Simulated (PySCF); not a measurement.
# Solver options tried on NiI2 (triplet), part 4 of 4

PySCF 2.14.0; each run moves one setting of the base script, with the edits that it forces.

### 5 Level shift 5 hartree

Variant 3 changes level shift: 0.3 hartree → 5 hartree.

input.py

```python
from pyscf import gto, scf, mcscf

mol = gto.M(
    atom='Ni 0 0 0; I 0 0 2.4834; I 0 0 -2.4834',
    basis='lanl2dz',
    ecp={'Ni': 'lanl2dz', 'I': 'lanl2dz'},
    charge=0,
    spin=2,
    verbose=4,
)
mf = scf.ROHF(mol)
mf.level_shift = 5.0
mf = mf.newton()
mf.kernel()
mc = mcscf.CASSCF(mf, 4, 4)
mc.kernel()
mc.analyze()
mf.dip_moment()
print('orbital energies (hartree):', mf.mo_energy[..., max(0, mol.nelec[1]-3):mol.nelec[0]+3].round(4))
```

Started as:

```console
$ OMP_NUM_THREADS=1 python input.py
```

Log:

```text
PySCF version 2.14.0

[INPUT] verbose = 4
[INPUT] num. atoms = 3
[INPUT] num. electrons = 32
[INPUT] charge = 0
[INPUT] spin (= nelec alpha-beta = 2S) = 2
[INPUT] symmetry False subgroup None
[INPUT] Mole.unit = angstrom
[INPUT] Symbol           X                Y                Z      unit          X                Y                Z       unit  Magmom
[INPUT]  1 Ni     0.000000000000   0.000000000000   0.000000000000 AA    0.000000000000   0.000000000000   0.000000000000 Bohr   0.0
[INPUT]  2 I      0.000000000000   0.000000000000   2.483400000000 AA    0.000000000000   0.000000000000   4.692945857745 Bohr   0.0
[INPUT]  3 I      0.000000000000   0.000000000000  -2.483400000000 AA    0.000000000000   0.000000000000  -4.692945857745 Bohr   0.0

nuclear repulsion = 58.9182164852138
number of shells = 15
number of NR pGTOs = 69
number of NR cGTOs = 38
basis = lanl2dz
ecp = {'Ni': 'lanl2dz', 'I': 'lanl2dz'}

******** <class 'pyscf.soscf.newton_ah.SecondOrderROHF'> ********
method = SecondOrderROHF
initial guess = minao
damping factor = 0
level_shift factor = 5.0
DIIS = <class 'pyscf.scf.diis.CDIIS'>
diis_start_cycle = 1
diis_space = 8
diis_damp = 0
SCF conv_tol = 1e-09
SCF conv_tol_grad = None
SCF max_cycles = 50
direct_scf = True
direct_scf_tol = 1e-13
num. doubly occ = 15  num. singly occ = 2
******** <class 'pyscf.scf.rohf.ROHF'> Newton solver flags ********
SCF tol = 1e-09
conv_tol_grad = None
max. SCF cycles = 50
direct_scf = True
direct_scf_tol = 1e-13
max_cycle_inner = 12
max_stepsize = 0.05
ah_start_tol = 1e+09
ah_level_shift = 0
ah_conv_tol = 1e-12
ah_lindep = 1e-14
ah_start_cycle = 1
ah_max_cycle = 40
ah_grad_trust_region = 2.5
kf_interval = 4
kf_trust_region = 5
canonicalization = True
Set conv_tol_grad to 3.16228e-05

WARN: HOMO 0.327332651920009 >= LUMO 0.327332651920007

Initial guess E= -162.060271073287  |g|= 4.70427
macro= 0  E= -164.692856903508  delta_E= -2.63259  |g|= 2.94995  3 KF 15 JK
macro= 1  E= -169.107685795109  delta_E= -4.41483  |g|= 3.52857  2 KF 14 JK
macro= 2  E= -172.755137559607  delta_E= -3.64745  |g|= 4.53581  3 KF 15 JK
macro= 3  E= -181.4394899068  delta_E= -8.68435  |g|= 5.14409  3 KF 15 JK
macro= 4  E= -185.013275300638  delta_E= -3.57379  |g|= 2.86968  2 KF 14 JK
macro= 5  E= -187.426220452095  delta_E= -2.41295  |g|= 1.75033  3 KF 15 JK
macro= 6  E= -188.797040622451  delta_E= -1.37082  |g|= 1.05454  3 KF 15 JK
macro= 7  E= -189.72969449241  delta_E= -0.932654  |g|= 0.840718  2 KF 14 JK
macro= 8  E= -190.29889751696  delta_E= -0.569203  |g|= 0.278341  3 KF 17 JK
macro= 9  E= -190.582292158797  delta_E= -0.283395  |g|= 0.147073  3 KF 18 JK
macro= 10  E= -190.653502343763  delta_E= -0.0712102  |g|= 0.0766096  3 KF 20 JK
macro= 11  E= -190.688787897994  delta_E= -0.0352856  |g|= 0.043328  3 KF 21 JK
macro= 12  E= -190.695141548257  delta_E= -0.00635365  |g|= 0.00167173  4 KF 16 JK
macro= 13  E= -190.695141762297  delta_E= -2.14041e-07  |g|= 9.19123e-05  2 KF 10 JK
macro= 14  E= -190.695141762297  delta_E= 1.42109e-13  |g|= 9.30203e-06  1 KF 2 JK
Canonicalize SCF orbitals
macro X = 15  E=-190.695141762297  |g|= 9.30203e-06  total 41 KF 237 JK
converged SCF energy = -190.695141762297

******** <class 'pyscf.mcscf.mc1step.CASSCF'> ********
CAS (3e+1e, 4o), ncore = 14, nvir = 20
max_cycle_macro = 50
max_cycle_micro = 4
conv_tol = 1e-07
conv_tol_grad = None
orbital rotation max_stepsize = 0.02
orbital rotation threshold for CI restart = 0.01
augmented hessian ah_max_cycle = 30
augmented hessian ah_conv_tol = 1e-12
augmented hessian ah_linear dependence = 1e-14
augmented hessian ah_level shift = 1e-08
augmented hessian ah_start_tol = 2.5
augmented hessian ah_start_cycle = 3
augmented hessian ah_grad_trust_region = 3
kf_trust_region = 3
kf_interval = 4
ci_response_space = 4
ci_grad_trust_region = 3
with_dep4 0
natorb = False
canonicalization = True
sorting_mo_energy = False
ao2mo_level = 2
internal_rotation = False
******** <class 'pyscf.fci.direct_spin1.FCISolver'> ********
max. cycles = 50
conv_tol = 1e-08
davidson only = False
linear dependence = 1e-12
level shift = 0.001
max iter space = 12
nroots = 1
pspace_size = 400
spin = None
CASCI E = -190.695178087315  S^2 = 2.0000000
Set conv_tol_grad to 0.000316228
macro iter   1 (  6 JK    1 micro), CASSCF E = -190.695190634370  dE = -1.25470554e-05  S^2 = 2.0000000
               |grad[o]|=0.000121  |grad[c]|=0.000698  |ddm|=0.000129  |maxRot[o]|=0.0798
macro iter   2 (  6 JK    1 micro), CASSCF E = -190.695201524135  dE = -1.08897644e-05  S^2 = 2.0000000
               |grad[o]|=0.000118  |grad[c]|=0.000402  |ddm|=0.000158  |maxRot[o]|=0.0798
macro iter   3 (  6 JK    1 micro), CASSCF E = -190.695208067946  dE = -6.54381145e-06  S^2 = 2.0000000
               |grad[o]|=8.89e-05  |grad[c]|=0.000206  |ddm|=0.000112  |maxRot[o]|=0.0798
macro iter   4 (  4 JK    1 micro), CASSCF E = -190.695208956473  dE = -8.88526699e-07  S^2 = 2.0000000
               |grad[o]|=4.78e-05  |grad[c]|=9.01e-05  |ddm|=9.37e-06  |maxRot[o]|= 0.02
macro iter   5 (  6 JK    1 micro), CASSCF E = -190.695209292261  dE = -3.35787973e-07  S^2 = 2.0000000
               |grad[o]|=4.15e-05  |grad[c]|=0.00061  |ddm|=1.53e-05  |maxRot[o]|= 0.04
macro iter   6 (  6 JK    1 micro), CASSCF E = -190.695209766929  dE = -4.74668042e-07  S^2 = 2.0000000
               |grad[o]|=5.33e-05  |grad[c]|=0.00228  |ddm|=1.82e-05  |maxRot[o]|=0.0782
macro iter   7 (  6 JK    1 micro), CASSCF E = -190.695210565639  dE = -7.98709550e-07  S^2 = 2.0000000
               |grad[o]|=8.72e-05  |grad[c]|=0.0021  |ddm|=5.37e-05  |maxRot[o]|=0.0682
macro iter   8 (  6 JK    1 micro), CASSCF E = -190.695212149994  dE = -1.58435500e-06  S^2 = 2.0000000
               |grad[o]|=8.16e-05  |grad[c]|=0.00415  |ddm|=3.13e-05  |maxRot[o]|=0.0799
macro iter   9 (  6 JK    1 micro), CASSCF E = -190.695215051690  dE = -2.90169646e-06  S^2 = 2.0000000
               |grad[o]|=0.000119  |grad[c]|=0.00224  |ddm|=0.000311  |maxRot[o]|=0.0519
macro iter  10 (  7 JK    2 micro), CASSCF E = -190.695221120879  dE = -6.06918934e-06  S^2 = 2.0000000
               |grad[o]|=0.000147  |grad[c]|=0.00296  |ddm|=0.000914  |maxRot[o]|=0.0699
macro iter  11 (  7 JK    2 micro), CASSCF E = -190.695232283222  dE = -1.11623426e-05  S^2 = 2.0000000
               |grad[o]|=0.000207  |grad[c]|=0.000855  |ddm|=0.0018  |maxRot[o]|=0.0625
macro iter  12 ( 12 JK    3 micro), CASSCF E = -190.695323165020  dE = -9.08817977e-05  S^2 = 2.0000000
               |grad[o]|=0.00028  |grad[c]|=0.00978  |ddm|=0.00326  |maxRot[o]|=0.149
macro iter  13 (  7 JK    2 micro), CASSCF E = -190.695412259155  dE = -8.90941351e-05  S^2 = 2.0000000
               |grad[o]|=0.000615  |grad[c]|=0.00196  |ddm|=0.00113  |maxRot[o]|=0.0699
macro iter  14 ( 21 JK    4 micro), CASSCF E = -190.696063032178  dE = -6.50773023e-04  S^2 = 2.0000000
               |grad[o]|=0.000874  |grad[c]|=0.00969  |ddm|=0.0117  |maxRot[o]|=0.206
macro iter  15 ( 21 JK    4 micro), CASSCF E = -190.697553072344  dE = -1.49004017e-03  S^2 = 2.0000000
               |grad[o]|=0.00223  |grad[c]|=0.0201  |ddm|=0.00721  |maxRot[o]|=0.232
macro iter  16 ( 21 JK    4 micro), CASSCF E = -190.698492592852  dE = -9.39520509e-04  S^2 = 2.0000000
               |grad[o]|=0.00388  |grad[c]|=0.0118  |ddm|=0.00987  |maxRot[o]|= 0.12
macro iter  17 ( 21 JK    4 micro), CASSCF E = -190.699142289567  dE = -6.49696715e-04  S^2 = 2.0000000
               |grad[o]|=0.00377  |grad[c]|=0.0112  |ddm|=0.00248  |maxRot[o]|=0.135
macro iter  18 ( 21 JK    4 micro), CASSCF E = -190.699333348430  dE = -1.91058863e-04  S^2 = 2.0000000
               |grad[o]|=0.00321  |grad[c]|=0.0046  |ddm|=0.0073  |maxRot[o]|=0.0555
macro iter  19 ( 21 JK    4 micro), CASSCF E = -190.699575659839  dE = -2.42311409e-04  S^2 = 2.0000000
               |grad[o]|=0.00244  |grad[c]|=0.00774  |ddm|=0.0024  |maxRot[o]|=0.0836
macro iter  20 ( 12 JK    3 micro), CASSCF E = -190.699700820994  dE = -1.25161155e-04  S^2 = 2.0000000
               |grad[o]|=0.00198  |grad[c]|=0.0138  |ddm|=0.00994  |maxRot[o]|=0.141
macro iter  21 ( 21 JK    4 micro), CASSCF E = -190.699844422858  dE = -1.43601864e-04  S^2 = 2.0000000
               |grad[o]|=0.00169  |grad[c]|=0.00379  |ddm|=0.00196  |maxRot[o]|=0.0713
macro iter  22 ( 19 JK    4 micro), CASSCF E = -190.699911811049  dE = -6.73881909e-05  S^2 = 2.0000000
               |grad[o]|=0.00122  |grad[c]|=0.00192  |ddm|=0.00144  |maxRot[o]|=0.0491
macro iter  23 ( 20 JK    4 micro), CASSCF E = -190.699956032947  dE = -4.42218976e-05  S^2 = 2.0000000
               |grad[o]|=0.000775  |grad[c]|=0.00688  |ddm|=0.00441  |maxRot[o]|=0.0364
macro iter  24 ( 20 JK    4 micro), CASSCF E = -190.699968038741  dE = -1.20057943e-05  S^2 = 2.0000000
               |grad[o]|=0.000642  |grad[c]|=0.00211  |ddm|=0.00113  |maxRot[o]|=0.0696
macro iter  25 (  7 JK    2 micro), CASSCF E = -190.699979159044  dE = -1.11203026e-05  S^2 = 2.0000000
               |grad[o]|=0.000563  |grad[c]|=0.00157  |ddm|=0.00382  |maxRot[o]|=0.0669
macro iter  26 ( 10 JK    2 micro), CASSCF E = -190.699980057332  dE = -8.98288704e-07  S^2 = 2.0000000
               |grad[o]|=0.000391  |grad[c]|=9.56e-05  |ddm|=0.000234  |maxRot[o]|=0.00983
macro iter  27 ( 11 JK    2 micro), CASSCF E = -190.699980520361  dE = -4.63028726e-07  S^2 = 2.0000000
               |grad[o]|=0.000253  |grad[c]|=9.73e-05  |ddm|=0.000251  |maxRot[o]|=0.00781
macro iter  28 (  9 JK    2 micro), CASSCF E = -190.699980590766  dE = -7.04047238e-08  S^2 = 2.0000000
               |grad[o]|=0.000159  |grad[c]|=3.77e-05  |ddm|=0.000139  |maxRot[o]|=0.00286
1-step CASSCF converged in  28 macro (340 JK  69 micro) steps
CASSCF canonicalization
Density matrix diagonal elements [1.98862206 1.00000479 0.01137259 1.00000056]
CASSCF energy = -190.699980590766
CASCI E = -190.699980590766  E(CI) = -5.12539012144427  S^2 = 2.0000000
Natural occ [1.98875868 1.00000695 1.         0.01123437]
Natural orbital (expansion on meta-Lowdin AOs) in CAS space
               #1        #2        #3        #4
0 Ni 3s         -0.00689  -0.00154  -0.00001  -0.00119
0 Ni 4s          0.44820   0.11875   0.00129   0.59861
0 Ni 5s          0.01474   0.01076   0.00002   0.06390
0 Ni 3px        -0.00004   0.00000   0.00001  -0.00001
0 Ni 3py        -0.00014   0.00000   0.00002  -0.00005
0 Ni 3pz         0.00744  -0.00001  -0.00000   0.00153
0 Ni 4px        -0.00021  -0.00004  -0.00026  -0.00059
0 Ni 4py        -0.00036  -0.00014  -0.00085  -0.00077
0 Ni 4pz        -0.20214  -0.00057  -0.00001  -0.43904
0 Ni 5px        -0.00012  -0.00001  -0.00008  -0.00017
0 Ni 5py        -0.00022  -0.00005  -0.00027  -0.00030
0 Ni 5pz         0.02490  -0.00003  -0.00000   0.02064
0 Ni 3dxy        0.02737  -0.44417   0.10271  -0.00155
0 Ni 3dyz       -0.00962   0.14257   0.91552   0.00049
0 Ni 3dz^2       0.04452  -0.53171  -0.00624   0.09603
0 Ni 3dxz       -0.00267   0.03981   0.27650   0.00010
0 Ni 3dx2-y2    -0.04124   0.66972  -0.15194   0.00234
0 Ni 4dxy        0.00804  -0.08663   0.01999  -0.00372
0 Ni 4dyz       -0.00267   0.02560   0.16516   0.00161
0 Ni 4dz^2       0.04295  -0.09095  -0.00080   0.08601
0 Ni 4dxz       -0.00071   0.00714   0.04988   0.00061
0 Ni 4dx2-y2    -0.01211   0.13062  -0.02957   0.00561
1 I 5s          -0.05559   0.00148   0.00006  -0.08085
1 I 6s          -0.03358  -0.00145  -0.00001  -0.05793
1 I 5px         -0.00005  -0.00408  -0.02752  -0.00022
1 I 5py         -0.00011  -0.01458  -0.09112  -0.00096
1 I 5pz          0.10667  -0.02030  -0.00048   0.26222
1 I 6px         -0.00000  -0.00160  -0.01081  -0.00006
1 I 6py         -0.00002  -0.00572  -0.03581  -0.00035
1 I 6pz          0.05936  -0.01434  -0.00022   0.11645
2 I 5s           0.01293   0.00137   0.00006  -0.17199
2 I 6s          -0.03670  -0.00152  -0.00001  -0.11295
2 I 5px         -0.00107   0.00402   0.02718   0.00062
2 I 5py         -0.00186   0.01438   0.09000   0.00158
2 I 5pz          0.82104   0.02097   0.00047  -0.53027
2 I 6px         -0.00041   0.00157   0.01065  -0.00023
2 I 6py         -0.00073   0.00563   0.03525  -0.00013
2 I 6pz          0.23658   0.01465   0.00023   0.10943
<mo_coeff-mcscf|mo_coeff-hf>  1      1        0.99998821
<mo_coeff-mcscf|mo_coeff-hf>  2      2        0.99999889
<mo_coeff-mcscf|mo_coeff-hf>  3      3        0.99999992
<mo_coeff-mcscf|mo_coeff-hf>  4      4        0.99999892
<mo_coeff-mcscf|mo_coeff-hf>  5      5        0.92444377
<mo_coeff-mcscf|mo_coeff-hf>  6      6        0.91980363
<mo_coeff-mcscf|mo_coeff-hf>  7      7        0.99999966
<mo_coeff-mcscf|mo_coeff-hf>  8      8        0.99999989
<mo_coeff-mcscf|mo_coeff-hf>  9      9        0.99994101
<mo_coeff-mcscf|mo_coeff-hf>  10     10       0.72176755
<mo_coeff-mcscf|mo_coeff-hf>  10     11       0.69184412
<mo_coeff-mcscf|mo_coeff-hf>  11     12       0.95710441
<mo_coeff-mcscf|mo_coeff-hf>  12     13       0.99477982
<mo_coeff-mcscf|mo_coeff-hf>  13     14       0.95731336
<mo_coeff-mcscf|mo_coeff-hf>  14     15      -0.99477948
<mo_coeff-mcscf|mo_coeff-hf>  15     10       0.67028057
<mo_coeff-mcscf|mo_coeff-hf>  15     11      -0.70444900
<mo_coeff-mcscf|mo_coeff-hf>  16     16       0.99999882
<mo_coeff-mcscf|mo_coeff-hf>  17     17       0.73913280
<mo_coeff-mcscf|mo_coeff-hf>  17     24      -0.41621090
<mo_coeff-mcscf|mo_coeff-hf>  18     18       0.99999736
<mo_coeff-mcscf|mo_coeff-hf>  19     19       0.99999264
<mo_coeff-mcscf|mo_coeff-hf>  20     20       0.99999201
<mo_coeff-mcscf|mo_coeff-hf>  21     21       0.99999290
<mo_coeff-mcscf|mo_coeff-hf>  22     22       0.99999386
<mo_coeff-mcscf|mo_coeff-hf>  23     23       0.99999338
<mo_coeff-mcscf|mo_coeff-hf>  24     17       0.61684147
<mo_coeff-mcscf|mo_coeff-hf>  24     24       0.72320274
<mo_coeff-mcscf|mo_coeff-hf>  25     24      -0.52071400
<mo_coeff-mcscf|mo_coeff-hf>  25     25       0.81640513
<mo_coeff-mcscf|mo_coeff-hf>  26     26       0.99984154
<mo_coeff-mcscf|mo_coeff-hf>  27     27       0.99946848
<mo_coeff-mcscf|mo_coeff-hf>  28     28       0.92977064
<mo_coeff-mcscf|mo_coeff-hf>  29     29       0.99984923
<mo_coeff-mcscf|mo_coeff-hf>  30     30       0.99985091
<mo_coeff-mcscf|mo_coeff-hf>  31     31       0.99997664
<mo_coeff-mcscf|mo_coeff-hf>  32     32       0.99997582
<mo_coeff-mcscf|mo_coeff-hf>  33     33       0.99505361
<mo_coeff-mcscf|mo_coeff-hf>  34     34       0.99963638
<mo_coeff-mcscf|mo_coeff-hf>  35     35       0.98109981
<mo_coeff-mcscf|mo_coeff-hf>  36     36       0.99148099
<mo_coeff-mcscf|mo_coeff-hf>  37     37       0.99999682
<mo_coeff-mcscf|mo_coeff-hf>  38     38       0.99999866
** Largest CI components **
  [alpha occ-orbitals] [beta occ-orbitals]            CI coefficient
  [0 1 3]              [0]                             0.997001559099
 ** Mulliken pop on meta-lowdin orthogonal AOs  **
 ** Mulliken pop  **
pop of  0 Ni 3s           1.99999
pop of  0 Ni 4s           0.95330
pop of  0 Ni 5s           0.01137
pop of  0 Ni 3px          1.99986
pop of  0 Ni 3py          1.99984
pop of  0 Ni 3pz          1.99997
pop of  0 Ni 4px          0.10155
pop of  0 Ni 4py          0.10454
pop of  0 Ni 4pz          0.20918
pop of  0 Ni 5px          0.03892
pop of  0 Ni 5py          0.03903
pop of  0 Ni 5pz          0.04317
pop of  0 Ni 3dxy         1.70538
pop of  0 Ni 3dyz         1.06674
pop of  0 Ni 3dz^2        1.60933
pop of  0 Ni 3dxz         1.83298
pop of  0 Ni 3dx2-y2      1.44601
pop of  0 Ni 4dxy         0.07889
pop of  0 Ni 4dyz         0.06640
pop of  0 Ni 4dz^2        0.07806
pop of  0 Ni 4dxz         0.10101
pop of  0 Ni 4dx2-y2      0.06448
pop of  1 I 5s            1.65253
pop of  1 I 6s            0.22069
pop of  1 I 5px           1.67978
pop of  1 I 5py           1.66804
pop of  1 I 5pz           1.40027
pop of  1 I 6px           0.24099
pop of  1 I 6py           0.23968
pop of  1 I 6pz           0.13336
pop of  2 I 5s            1.65515
pop of  2 I 6s            0.22128
pop of  2 I 5px           1.68261
pop of  2 I 5py           1.67117
pop of  2 I 5pz           1.37588
pop of  2 I 6px           0.23996
pop of  2 I 6py           0.23870
pop of  2 I 6pz           0.12990
 ** Mulliken atomic charges  **
charge of    0Ni =      0.44999
charge of    1I =     -0.23533
charge of    2I =     -0.21465
Mulliken spin population analysis on meta-Lowdin AOs:
 ** Mulliken pop on meta-lowdin orthogonal AOs  **
 ** Mulliken pop  **
pop of  0 Ni 3s           0.00000
pop of  0 Ni 4s           0.02589
pop of  0 Ni 5s           0.00016
pop of  0 Ni 3px          0.00000
pop of  0 Ni 3py          0.00000
pop of  0 Ni 3pz          0.00000
pop of  0 Ni 4px          0.00000
pop of  0 Ni 4py          0.00000
pop of  0 Ni 4pz          0.00390
pop of  0 Ni 5px          0.00000
pop of  0 Ni 5py          0.00000
pop of  0 Ni 5pz          0.00002
pop of  0 Ni 3dxy         0.20779
pop of  0 Ni 3dyz         0.85835
pop of  0 Ni 3dz^2        0.28281
pop of  0 Ni 3dxz         0.07802
pop of  0 Ni 3dx2-y2      0.47151
pop of  0 Ni 4dxy         0.00790
pop of  0 Ni 4dyz         0.02793
pop of  0 Ni 4dz^2        0.00843
pop of  0 Ni 4dxz         0.00254
pop of  0 Ni 4dx2-y2      0.01793
pop of  1 I 5s            0.00020
pop of  1 I 6s            0.00009
pop of  1 I 5px           0.00077
pop of  1 I 5py           0.00851
pop of  1 I 5pz           0.00164
pop of  1 I 6px           0.00012
pop of  1 I 6py           0.00131
pop of  1 I 6pz           0.00051
pop of  2 I 5s           -0.00009
pop of  2 I 6s            0.00019
pop of  2 I 5px           0.00075
pop of  2 I 5py           0.00831
pop of  2 I 5pz          -0.01825
pop of  2 I 6px           0.00012
pop of  2 I 6py           0.00127
pop of  2 I 6pz           0.00135
 ** Mulliken atomic charges  **
charge of    0Ni =     16.00681
charge of    1I =      6.98685
charge of    2I =      7.00635
spop of 0 Ni 3s         0.00000
spop of 0 Ni 4s         0.02589
spop of 0 Ni 5s         0.00016
spop of 0 Ni 3px        0.00000
spop of 0 Ni 3py        0.00000
spop of 0 Ni 3pz        0.00000
spop of 0 Ni 4px        0.00000
spop of 0 Ni 4py        0.00000
spop of 0 Ni 4pz        0.00390
spop of 0 Ni 5px        0.00000
spop of 0 Ni 5py        0.00000
spop of 0 Ni 5pz        0.00002
spop of 0 Ni 3dxy       0.20779
spop of 0 Ni 3dyz       0.85835
spop of 0 Ni 3dz^2      0.28281
spop of 0 Ni 3dxz       0.07802
spop of 0 Ni 3dx2-y2    0.47151
spop of 0 Ni 4dxy       0.00790
spop of 0 Ni 4dyz       0.02793
spop of 0 Ni 4dz^2      0.00843
spop of 0 Ni 4dxz       0.00254
spop of 0 Ni 4dx2-y2    0.01793
spop of 1 I 5s          0.00020
spop of 1 I 6s          0.00009
spop of 1 I 5px         0.00077
spop of 1 I 5py         0.00851
spop of 1 I 5pz         0.00164
spop of 1 I 6px         0.00012
spop of 1 I 6py         0.00131
spop of 1 I 6pz         0.00051
spop of 2 I 5s         -0.00009
spop of 2 I 6s          0.00019
spop of 2 I 5px         0.00075
spop of 2 I 5py         0.00831
spop of 2 I 5pz        -0.01825
spop of 2 I 6px         0.00012
spop of 2 I 6py         0.00127
spop of 2 I 6pz         0.00135
Mulliken atomic spins:
spin of  0Ni =      1.99319
spin of  1I =      0.01315
spin of  2I =     -0.00635
Dipole moment(X, Y, Z, Debye): -0.00002, -0.00001, -0.00002
orbital energies (hartree): [-0.393  -0.3921 -0.3795 -0.3737  0.0193 -0.3691  0.0376  0.0385]
```

Wall time 18 s (1 thread of Arm Neoverse N1, shared host).

This run: E(SCF) = -190.695142 Eh (no change), 15 macro-iterations, E(CAS) − E(SCF) = -0.00484 Eh, μ = 0.00 D (of the SCF density).

Natural occupations of the active orbitals: 1.99, 1.00, 1.00, 0.01. All lie within 0.1 of a whole number.

### 6 Comparison

This closing draws on all 4 parts.

| run | E(SCF) (hartree) | from base (eV) | cycles | SCF dipole (D) | after the SCF |
| --- | --- | --- | --- | --- | --- |
| base | -190.695142 | 0 | 15 macro | 0.00 | CASSCF correlation -0.132 eV |
| DIIS space 20 | -190.695142 | 0.0000 | 15 macro | 0.00 | CASSCF correlation -0.132 eV |
| DIIS space 2 | -190.695142 | 0.0000 | 15 macro | 0.00 | CASSCF correlation -0.132 eV |
| level shift 5 hartree | -190.695142 | 0.0000 | 15 macro | 0.00 | CASSCF correlation -0.132 eV |

Wall time on 1 thread of Arm Neoverse N1, shared host, start-up included: base 18 s; DIIS space 20 18 s; DIIS space 2 18 s; level shift 5 hartree 18 s.

Distance from each run's final energy (log10 hartree) by cycle:

```
                  run  cycle 1  cycle 2  cycle 3  cycle 5  cycle 8  cycle 12
                 base      1.4      1.3      1.3      0.8      0.0      -2.2
        DIIS space 20      1.4      1.3      1.3      0.8      0.0      -2.2
         DIIS space 2      1.4      1.3      1.3      0.8      0.0      -2.2
level shift 5 hartree      1.4      1.3      1.3      0.8      0.0      -2.2
```

**Reading.** The SCF energy stays the same, to the digits that matter, with DIIS space 20 or DIIS space 2 or level shift 5 hartree. The cycles with DIIS space 20 or DIIS space 2 or level shift 5 hartree repeat those of the base digit for digit, so the setting never acted.
